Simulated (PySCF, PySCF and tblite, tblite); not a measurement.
# CH₇N₃OSi₂: a path driven as rotation about a bond, and NMR exchange

How fast is rotation about a bond in CH₇N₃OSi₂ (`N[Si@@H]1N[SiH2]N1C=O`), and when do the exchanging lines merge?

Computed with tblite 0.8.0 (tight binding) and PySCF 2.14.0 (DFT, with response routines of our own); each step states its level. Atoms count from 0 throughout.

## Step 1: The starting structure

14 atoms, charge 0, multiplicity 1; geometry from: force field or distance geometry start.

Bonds of the start (Å): C5–H13 1.11, C5–O6 1.23, N0–H7 1.01, N0–H8 1.02, N0–Si1 1.66, N2–H10 1.02, N2–Si3 1.69, N4–C5 1.36, Si1–H9 1.45, Si1–N2 1.70, Si1–N4 1.72, Si3–H11 1.49, Si3–H12 1.46, Si3–N4 1.73.

## Step 2: GFN2-xTB relaxation, start minimum

What the job is given:

```
{"job": {"xc": "GFN2-xTB", "basis": "xTB", "kind": "relax"}, "charge": 0, "multiplicity": 1}
N     -2.119000     0.260700     0.421800
Si    -0.753900     0.220900    -0.524400
N     -0.509100    -1.464000    -0.511300
Si     1.092100    -1.263000     0.002200
N      0.622400     0.324800     0.508900
C      1.494300     1.354900     0.347300
O      1.224900     2.506000     0.012000
H     -2.926300     0.099100    -0.170300
H     -2.239000     1.207000     0.777800
H     -0.777100     0.816000    -1.848400
H     -1.055400    -1.759000     0.293400
H      1.364000    -2.154500     1.161800
H      2.038700    -1.238700    -1.108600
H      2.542900     1.089500     0.615600
```

Run with:

```console
OMP_NUM_THREADS=1 python ens_run.py task.json out
```

This one command runs the whole study; its stages follow in the order run.

What it wrote:

```text
step      E/eV     max force
  0    -599.97609    3.273
  1    -600.30906    1.866
  2    -600.41091    1.543
  3    -600.53468    0.977
  4    -600.65793    0.938
  5    -600.75927    0.949
  6    -600.85870    0.834
  7    -600.94727    0.511
  8    -600.99019    0.457
  9    -601.01749    0.418
 10    -601.05184    0.596
 11    -601.09492    0.742
 12    -601.14242    0.612
 13    -601.18191    0.529
 14    -601.20508    0.577
 15    -601.21840    0.750
 16    -601.21331    1.368
 17    -601.24700    0.332
 18    -601.26034    0.256
 19    -601.29927    0.649
 20    -601.31395    0.309
 21    -601.33128    0.259
 22    -601.34223    0.210
 23    -601.34889    0.226
 24    -601.35513    0.157
 25    -601.35916    0.212
 26    -601.36237    0.158
 27    -601.36745    0.192
 28    -601.37387    0.200
 29    -601.37803    0.167
 30    -601.38144    0.172
 31    -601.38538    0.164
 32    -601.39137    0.269
 33    -601.39865    0.311
 34    -601.40488    0.262
 35    -601.40896    0.191
 36    -601.41165    0.160
 37    -601.41388    0.136
 38    -601.41599    0.125
 39    -601.41776    0.169
 40    -601.41948    0.153
 41    -601.42139    0.121
 42    -601.42343    0.116
 43    -601.42514    0.128
 44    -601.42688    0.162
 45    -601.42881    0.143
 46    -601.43069    0.097
 47    -601.43199    0.084
 48    -601.43272    0.096
 49    -601.43325    0.073
 50    -601.43377    0.065
 51    -601.43429    0.057
 52    -601.43475    0.070
 53    -601.43514    0.065
 54    -601.43551    0.053
 55    -601.43598    0.059
 56    -601.43663    0.074
 57    -601.43741    0.082
 58    -601.43816    0.074
 59    -601.43868    0.065
 60    -601.43899    0.050
 61    -601.43929    0.054
 62    -601.43970    0.072
 63    -601.44016    0.068
 64    -601.44054    0.042
 65    -601.44078    0.035
 66    -601.44094    0.042
 67    -601.44110    0.052
 68    -601.44126    0.038
 69    -601.44141    0.035
 70    -601.44155    0.044
 71    -601.44170    0.047
 72    -601.44193    0.051
 73    -601.44219    0.039
 74    -601.44236    0.036
 75    -601.44255    0.048
 76    -601.44280    0.054
 77    -601.44311    0.052
 78    -601.44334    0.042
 79    -601.44344    0.038
 80    -601.44351    0.027
 81    -601.44356    0.022
 82    -601.44371    0.024
 83    -601.44380    0.026
 84    -601.44387    0.014
 85    -601.44389    0.011
 86    -601.44390    0.013
 87    -601.44392    0.014
 88    -601.44396    0.020
 89    -601.44401    0.021
 90    -601.44405    0.011
 91    -601.44406    0.009
 92    -601.44407    0.009
 93    -601.44408    0.009
 94    -601.44410    0.012
 95    -601.44412    0.014
 96    -601.44415    0.015
 97    -601.44418    0.015
 98    -601.44420    0.014
 99    -601.44423    0.017
100    -601.44426    0.019
101    -601.44428    0.013
102    -601.44429    0.010
103    -601.44430    0.008
104    -601.44432    0.009
105    -601.44433    0.012
106    -601.44435    0.013
107    -601.44436    0.010
108    -601.44437    0.010
109    -601.44438    0.011
110    -601.44439    0.011
111    -601.44441    0.009
112    -601.44441    0.006
113    -601.44442    0.006
114    -601.44442    0.006
115    -601.44443    0.007
116    -601.44443    0.007
117    -601.44444    0.007
118    -601.44445    0.007
119    -601.44445    0.005
120    -601.44445    0.004
121    -601.44446    0.006
122    -601.44446    0.007
123    -601.44447    0.006
124    -601.44447    0.005
125    -601.44447    0.005
126    -601.44448    0.004
127    -601.44448    0.004
128    -601.44448    0.001
```

Gain 1.468 eV; displacement 0.54 Å root mean square.

## Step 3: Relaxed scan, rotation

What the job is given:

```
{"job": {"xc": "GFN2-xTB", "basis": "xTB", "coordinate": [["t", [6, 5, 4, 3], 0.25], ["t", [6, 5, 4, 1], 0.25], ["t", [13, 5, 4, 3], 0.25], ["t", [13, 5, 4, 1], 0.25]], "kind": "drive"}, "charge": 0, "multiplicity": 1}
N     -1.998159     0.629694     0.545189
Si    -0.878825     0.092668    -0.636083
N     -0.435275    -1.597268    -0.529811
Si     1.177112    -1.397313     0.069008
N      0.763331     0.308176    -0.012646
C      1.316414     1.451640     0.365477
O      0.770237     2.531758     0.300172
H     -2.983743     0.601431     0.340522
H     -1.760638     1.506330     0.985697
H     -1.007448     0.537687    -2.017707
H     -0.955837    -2.426823    -0.745730
H      1.413256    -1.847502     1.435012
H      2.231460    -1.731790    -0.881441
H      2.347437     1.340839     0.760173
```

What it wrote:

```text
point  coordinate     E/eV
  0     16.700     -601.40727
  1     31.100     -601.30096
  2     45.700     -601.14369
  3     60.700     -600.95962
  4     76.300     -600.80188
  5     92.300     -600.73338
  6    108.400     -600.80980
  7    123.800     -600.96733
  8    138.700     -601.16024
  9    153.400     -601.30571
 10    167.900     -601.39712
 11    182.200     -601.42217
```

The highest point is number 5, 15.5 kcal/mol above the first.

## Step 4: Nudged elastic band, leg 1

The job, as its differences from that of step 3:

```diff
@@ -1,2 +1,2 @@
-{"job": {"xc": "GFN2-xTB", "basis": "xTB", "coordinate": [["t", [6, 5, 4, 3], 0.25], ["t", [6, 5, 4, 1], 0.25], ["t", [13, 5, 4, 3], 0.25], ["t", [13, 5, 4, 1], 0.25]], "kind": "drive"}, "charge": 0, "multiplicity": 1}
+{"job": {"xc": "GFN2-xTB", "basis": "xTB", "kind": "neb"}, "charge": 0, "multiplicity": 1}
 N     -1.998159     0.629694     0.545189
```

What it wrote:

```text
image   E - E0 / eV
  0       0.0000
  1       0.1863
  2       0.5954
  3       0.7082
  4       0.3470
  5       0.0957
  6       0.0202
```

The highest point is number 3, 16.3 kcal/mol above the first.

## Step 5: Saddle search, leg 1

What the job is given:

```
{"job": {"xc": "GFN2-xTB", "basis": "xTB", "kind": "saddle"}, "charge": 0, "multiplicity": 1}
N     -1.936353     0.697879     0.376929
Si    -0.836921     0.038020    -0.755150
N     -0.426946    -1.639842    -0.563367
Si     1.114468    -1.378433     0.200499
N      0.823706     0.303720    -0.196675
C      1.280888     1.448781     0.372968
O      1.065868     1.824748     1.496234
H     -2.887356     0.924468     0.147640
H     -1.570689     1.298279     1.098442
H     -0.997598     0.461018    -2.138660
H     -0.939230    -2.481936    -0.747391
H      1.162184    -1.729133     1.613110
H      2.255354    -1.839720    -0.583374
H      1.892624     2.072153    -0.321206
```

What it wrote:

```text
step      E/eV     max force
  0    -600.73629   0.0595
  1    -600.73507   0.2340
  2    -600.73497   0.0892
  3    -600.73530   0.0665
  4    -600.73575   0.1410
  5    -600.73566   0.0544
  6    -600.73610   0.0341
  7    -600.73653   0.0844
  8    -600.73633   0.0194
  9    -600.73660   0.0298
 10    -600.73684   0.0351
 11    -600.73706   0.0263
 12    -600.73725   0.0565
 13    -600.73717   0.0119
 14    -600.73729   0.0191
 15    -600.73741   0.0215
 16    -600.73754   0.0149
 17    -600.73770   0.0311
 18    -600.73787   0.0348
 19    -600.73808   0.0372
 20    -600.73832   0.0348
 21    -600.73874   0.0429
 22    -600.73918   0.0653
 23    -600.73974   0.0629
 24    -600.74058   0.0925
 25    -600.74155   0.1134
 26    -600.74296   0.0918
 27    -600.74428   0.1863
 28    -600.74386   0.0658
 29    -600.74491   0.0793
 30    -600.74602   0.0857
 31    -600.74720   0.0679
 32    -600.74860   0.1109
 33    -600.75004   0.1165
 34    -600.75132   0.1079
 35    -600.75243   0.1523
 36    -600.75368   0.0915
 37    -600.75402   0.0419
 38    -600.75387   0.1498
 39    -600.75415   0.0558
 40    -600.75417   0.0598
 41    -600.75425   0.0014
lowest wavenumbers (cm-1): -265.1 61.0 100.5 127.2 153.8 207.7
```

Point group C1; 1 imaginary mode, 265i cm⁻¹, carried by H13, O6, C5. It was not shown to link both ends.

## Step 6: Saddle search, leg 1

What the job is given:

```
{"job": {"xc": "GFN2-xTB", "basis": "xTB", "kind": "saddle"}, "charge": 0, "multiplicity": 1}
N     -1.938960     0.704151     0.373664
Si    -0.841236     0.036759    -0.755476
N     -0.429225    -1.643393    -0.566432
Si     1.109687    -1.378099     0.196632
N      0.822030     0.303466    -0.209342
C      1.283979     1.439135     0.375562
O      1.010074     1.834693     1.479389
H     -2.874218     0.971940     0.124070
H     -1.563729     1.283337     1.108460
H     -1.008112     0.449224    -2.141853
H     -0.940575    -2.487023    -0.747032
H      1.144311    -1.712134     1.613369
H      2.264579    -1.834248    -0.567498
H      1.961396     2.032193    -0.283514
```

What it wrote:

```text
step      E/eV     max force
  0    -600.73338   0.0274
  1    -600.73519   0.2064
  2    -600.73485   0.0617
  3    -600.73403   0.0220
  4    -600.73471   0.0256
  5    -600.73529   0.0299
  6    -600.73576   0.0205
  7    -600.73621   0.0425
  8    -600.73595   0.0117
  9    -600.73620   0.0143
 10    -600.73643   0.0184
 11    -600.73662   0.0133
 12    -600.73685   0.0285
 13    -600.73705   0.0352
 14    -600.73722   0.0370
 15    -600.73737   0.0359
 16    -600.73759   0.0397
 17    -600.73778   0.0597
 18    -600.73803   0.0500
 19    -600.73836   0.1029
 20    -600.73825   0.0200
 21    -600.73855   0.0237
 22    -600.73885   0.0388
 23    -600.73921   0.0368
 24    -600.73976   0.0522
 25    -600.74039   0.0634
 26    -600.74120   0.0495
 27    -600.74223   0.0929
 28    -600.74171   0.0297
 29    -600.74238   0.0381
 30    -600.74309   0.0435
 31    -600.74386   0.0345
 32    -600.74490   0.0592
 33    -600.74597   0.0746
 34    -600.74707   0.0808
 35    -600.74818   0.0769
 36    -600.74965   0.0859
 37    -600.75088   0.1264
 38    -600.75215   0.0910
 39    -600.75213   0.2455
 40    -600.75273   0.0527
 41    -600.75354   0.0387
 42    -600.75379   0.1345
 43    -600.75383   0.0296
 44    -600.75409   0.0421
 45    -600.75422   0.0226
 46    -600.75425   0.0033
lowest wavenumbers (cm-1): -265.2 60.9 100.6 127.1 154.6 208.4
```

Point group C1; 1 imaginary mode, 265i cm⁻¹, carried by H13, O6, C5. It was not shown to link both ends.

## Step 7: Saddle search, other pyramid

What the job is given:

```
{"job": {"xc": "GFN2-xTB", "basis": "xTB", "kind": "saddle"}, "charge": 0, "multiplicity": 1}
N      3.013205    -1.485878    -1.186670
Si     1.511627    -1.266787    -0.392736
N      0.160716    -1.478402    -1.466475
Si    -0.490915     0.124324    -1.314165
N      0.812562     0.345733    -0.162512
C      1.393293     1.486183     0.302287
O      1.230610     1.974280     1.389109
H      3.858457    -1.404614    -0.646337
H      3.137711    -1.048236    -2.087009
H      1.525259    -1.979351     0.873563
H     -0.195440    -2.301169    -1.914814
H     -0.402731     0.910727    -2.538560
H     -1.768261     0.231644    -0.616849
H      2.066221     1.977340    -0.441037
```

What it wrote:

```text
step      E/eV     max force
  0    -600.67346   0.3565
  1    -600.70263   0.3843
  2    -600.71942   0.5904
  3    -600.73213   0.3042
  4    -600.73272   0.8249
  5    -600.73808   0.1739
  6    -600.74321   0.1489
  7    -600.74526   0.3058
  8    -600.74499   0.1035
  9    -600.74610   0.1042
 10    -600.74626   0.0090
 11    -600.74628   0.0010
lowest wavenumbers (cm-1): -263.2 79.5 112.9 123.3 161.1 210.2
```

Point group C1; 1 imaginary mode, 263i cm⁻¹, carried by H13, O6, C5. It was not shown to link both ends.

## Step 8: Shieldings, start: BHandHLYP/pcSseg-1 in benzene

What the job is given:

```
{"job": {"kind": "nmr", "xc": "BHandHLYP", "basis": "pcSseg-1", "solvent": "benzene", "pop": false}, "charge": 0, "multiplicity": 1}
N     -1.998159     0.629694     0.545189
Si    -0.878825     0.092668    -0.636083
N     -0.435275    -1.597268    -0.529811
Si     1.177112    -1.397313     0.069008
N      0.763331     0.308176    -0.012646
C      1.316414     1.451640     0.365477
O      0.770237     2.531758     0.300172
H     -2.983743     0.601431     0.340522
H     -1.760638     1.506330     0.985697
H     -1.007448     0.537687    -2.017707
H     -0.955837    -2.426823    -0.745730
H      1.413256    -1.847502     1.435012
H      2.231460    -1.731790    -0.881441
H      2.347437     1.340839     0.760173
```

What it wrote:

```text
coarse grid: 12952 points
cycle   1  E = -860.5024803947  dE =  1.275e+00  |g| = 9.139e-01  |ddm| = 3.512e+00
cycle   2  E = -860.4108946714  dE =  9.159e-02  |g| = 1.184e+00  |ddm| = 1.411e+00
cycle   3  E = -860.6659615762  dE = -2.551e-01  |g| = 1.426e-01  |ddm| = 8.599e-01
cycle   4  E = -860.6692533695  dE = -3.292e-03  |g| = 6.518e-02  |ddm| = 1.280e-01
cycle   5  E = -860.6700965005  dE = -8.431e-04  |g| = 7.332e-03  |ddm| = 5.118e-02
cycle   6  E = -860.6701089188  dE = -1.242e-05  |g| = 3.366e-03  |ddm| = 9.407e-03
cycle   7  E = -860.6701116611  dE = -2.742e-06  |g| = 1.131e-03  |ddm| = 3.846e-03
final grid: 116848 points
cycle   8  E = -860.7019765822  dE = -8.216e-06  |g| = 3.756e-03  |ddm| = 8.741e-03
cycle   9  E = -860.7019755860  dE =  9.962e-07  |g| = 4.538e-03  |ddm| = 6.033e-03
cycle  10  E = -860.7019795215  dE = -3.935e-06  |g| = 5.027e-04  |ddm| = 3.092e-03
cycle  11  E = -860.7019795652  dE = -4.370e-08  |g| = 1.937e-04  |ddm| = 3.955e-04
cycle  12  E = -860.7019795736  dE = -8.401e-09  |g| = 4.518e-05  |ddm| = 2.191e-04
cycle  13  E = -860.7019795742  dE = -6.435e-10  |g| = 1.168e-05  |ddm| = 6.309e-05
converged SCF energy = -860.7019795742

GIAO shielding tensors (ppm)
atom      isotropic    diamagn.    paramagn.     s11        s22        s33       span
  0 N      236.275     319.338     -83.063    219.165    224.269    265.393     46.228
  1 Si     383.510     880.633    -497.123    349.908    391.999    408.624     58.716
  2 N      234.588     327.184     -92.596    205.807    220.235    277.722     71.915
  3 Si     387.004     880.296    -493.292    361.523    387.120    412.369     50.846
  4 N      128.430     339.103    -210.673     27.128    139.785    218.379    191.251
  5 C       12.829     243.166    -230.337    -79.911     19.166     99.232    179.143
  6 O      -95.356     403.383    -498.739   -363.499   -221.842    299.273    662.772
  7 H       30.599      29.593       1.006     23.993     25.493     42.310     18.317
  8 H       29.775      32.144      -2.369     22.098     27.093     40.134     18.036
  9 H       26.401      30.317      -3.915     22.503     24.438     32.263      9.760
 10 H       30.983      32.022      -1.039     23.808     25.780     43.361     19.553
 11 H       26.505      30.229      -3.724     23.370     23.890     32.255      8.886
 12 H       26.568      29.766      -3.198     23.482     23.851     32.370      8.887
 13 H       23.732      27.356      -3.624     19.573     23.877     27.748      8.175
```

It took 15 s on 1 thread of Arm Neoverse V2, shared host; peak memory 0.87 GiB.

Key values: HOMO -8.62 eV, LUMO 0.66 eV; dipole 4.13 D.

## Step 9: Shieldings, saddle of leg 1: BHandHLYP/pcSseg-1 in benzene

What the job is given:

```
{"job": {"kind": "nmr", "xc": "BHandHLYP", "basis": "pcSseg-1", "solvent": "benzene", "pop": false}, "charge": 0, "multiplicity": 1}
N     -2.194318     0.594043     0.216357
Si    -0.851325     0.063521    -0.704503
N     -0.455769    -1.601005    -0.395400
Si     1.148256    -1.333405     0.214556
N      0.812562     0.345733    -0.162512
C      1.393293     1.486183     0.302287
O      1.230610     1.974280     1.389109
H     -2.516643     1.539710     0.094559
H     -2.223011     0.344561     1.193383
H     -1.000374     0.510150    -2.079185
H     -0.947598    -2.443524    -0.625763
H      1.297491    -1.653562     1.628974
H      2.240605    -1.804026    -0.630826
H      2.066221     1.977340    -0.441037
```

What it wrote:

```text
coarse grid: 12952 points
cycle   1  E = -860.4820519106  dE =  1.252e+00  |g| = 9.197e-01  |ddm| = 3.532e+00
cycle   2  E = -860.3884004788  dE =  9.365e-02  |g| = 1.203e+00  |ddm| = 1.383e+00
cycle   3  E = -860.6501387562  dE = -2.617e-01  |g| = 1.356e-01  |ddm| = 8.637e-01
cycle   4  E = -860.6531918131  dE = -3.053e-03  |g| = 6.381e-02  |ddm| = 1.264e-01
cycle   5  E = -860.6539990970  dE = -8.073e-04  |g| = 7.465e-03  |ddm| = 5.349e-02
cycle   6  E = -860.6540126426  dE = -1.355e-05  |g| = 3.399e-03  |ddm| = 9.672e-03
cycle   7  E = -860.6540154364  dE = -2.794e-06  |g| = 1.392e-03  |ddm| = 4.394e-03
final grid: 116848 points
cycle   8  E = -860.6862917167  dE = -8.578e-06  |g| = 3.760e-03  |ddm| = 9.153e-03
cycle   9  E = -860.6862909642  dE =  7.525e-07  |g| = 4.408e-03  |ddm| = 5.260e-03
cycle  10  E = -860.6862946209  dE = -3.657e-06  |g| = 4.729e-04  |ddm| = 2.808e-03
cycle  11  E = -860.6862946581  dE = -3.729e-08  |g| = 1.926e-04  |ddm| = 3.575e-04
cycle  12  E = -860.6862946660  dE = -7.861e-09  |g| = 4.428e-05  |ddm| = 2.056e-04
cycle  13  E = -860.6862946666  dE = -5.798e-10  |g| = 1.271e-05  |ddm| = 6.159e-05
converged SCF energy = -860.6862946666

GIAO shielding tensors (ppm)
atom      isotropic    diamagn.    paramagn.     s11        s22        s33       span
  0 N      225.531     321.292     -95.761    205.761    209.769    261.062     55.300
  1 Si     394.161     880.399    -486.238    365.113    385.636    431.735     66.622
  2 N      244.385     327.346     -82.961    209.023    240.063    284.070     75.047
  3 Si     388.263     880.462    -492.198    357.891    396.963    409.936     52.045
  4 N      151.536     342.088    -190.552     70.650    156.353    227.606    156.955
  5 C       -1.200     241.338    -242.538   -101.557      6.167     91.790    193.347
  6 O     -269.300     401.575    -670.876   -690.537   -414.023    296.659    987.196
  7 H       30.405      30.870      -0.466     24.331     25.524     41.358     17.027
  8 H       30.121      32.728      -2.606     23.627     26.502     40.236     16.609
  9 H       26.935      30.197      -3.262     22.923     24.758     33.122     10.199
 10 H       31.183      32.266      -1.084     23.699     25.464     44.385     20.686
 11 H       26.692      30.606      -3.914     23.512     24.287     32.278      8.766
 12 H       26.690      29.807      -3.117     23.391     24.114     32.565      9.174
 13 H       22.780      26.678      -3.898     18.455     22.667     27.217      8.762
```

Run time: 15 s. Hardware: 1 thread of Arm Neoverse V2, shared host; peak memory 0.87 GiB.

In short: HOMO -8.45 eV, LUMO 0.79 eV; dipole 2.71 D.

[end of part 1 of 2]
